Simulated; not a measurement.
I need vertical energies of changing the electron count of CH₇B₂NSe, SMILES BB(N)[Se]C. Use the Python package of the program (0.2.0). Settings (for the species named): CAM-B3LYP, def2-SVP basis, multiplicity 1.

```yaml
atoms:
  - { symbol: B, position_ang: [0.2698, 1.4497, 1.1580] }
  - { symbol: B, position_ang: [-0.5416, 0.1159, 0.6084] }
  - { symbol: N, position_ang: [-1.9685, 0.1890, -0.0029] }
  - { symbol: Se, position_ang: [0.4804, -1.6452, 0.7334] }
  - { symbol: C, position_ang: [1.1937, -1.4468, -1.0489] }
  - { symbol: H, position_ang: [1.3101, 1.4460, 1.5976] }
  - { symbol: H, position_ang: [-0.2972, 2.5415, 1.0726] }
  - { symbol: H, position_ang: [-2.5240, 0.6329, 0.7220] }
  - { symbol: H, position_ang: [-1.8926, 0.8622, -0.7577] }
  - { symbol: H, position_ang: [0.3921, -1.3445, -1.7695] }
  - { symbol: H, position_ang: [1.8012, -2.3291, -1.2441] }
  - { symbol: H, position_ang: [1.8537, -0.5269, -1.0351] }
```

Script `ip_ch7b2nse.py`:
```python
# -*- coding: utf-8 -*-
import dft as az

BASIS = 'def2-SVP'
XC = 'cam_b3lyp'


def energy(molecule, charge=0, unpaired=0):
    calc = molecule.calculation().basis(gaussian=BASIS).functional(XC)
    if charge:
        calc = calc.charge(charge)
    if unpaired:
        calc = calc.spin('collinear', total=unpaired)
    return calc.run().report['free_energy_ev']


def main():
    geometry_ang = [
        ('B', (0.2698, 1.4497, 1.158)),
        ('B', (-0.5416, 0.1159, 0.6084)),
        ('N', (-1.9685, 0.189, -0.0029)),
        ('Se', (0.4804, -1.6452, 0.7334)),
        ('C', (1.1937, -1.4468, -1.0489)),
        ('H', (1.3101, 1.446, 1.5976)),
        ('H', (-0.2972, 2.5415, 1.0726)),
        ('H', (-2.524, 0.6329, 0.722)),
        ('H', (-1.8926, 0.8622, -0.7577)),
        ('H', (0.3921, -1.3445, -1.7695)),
        ('H', (1.8012, -2.3291, -1.2441)),
        ('H', (1.8537, -0.5269, -1.0351)),
    ]
    system = az.Crystal.molecule()
    for symbol, xyz in geometry_ang:
        system = system.atom(symbol, xyz)

    parent = energy(system, 0, 0)
    cation = energy(system, 1, 1)
    print(f'E(N)   = {parent:.5f} eV')
    print(f'E(N-1) = {cation:.5f} eV  (1 unpaired)')
    print(f'vertical ionisation energy {cation - parent:.3f} eV')


if __name__ == '__main__':
    main()
```

```console
$ python ip_ch7b2nse.py
E(N)   = -69331.44444 eV
E(N-1) = -69323.50115 eV  (1 unpaired)
vertical ionisation energy 7.943 eV
```

At this unrelaxed geometry removing an electron costs 7.94 eV.

Reading the output:
- Total energies depend on the basis set; only differences at equal settings carry meaning.
- The geometry is a force-field or estimated start, not a minimum of this method, and the basis set is short of its limit. All parts are taken at fixed geometry, without zero-point energy. At an unrelaxed start these energies can be a whole eV from those at the minimum, and a small affinity can change sign.
- Hardware and time: 26 s on 1 thread of Arm Neoverse V1, on a shared host, peak memory 0.54 GiB.
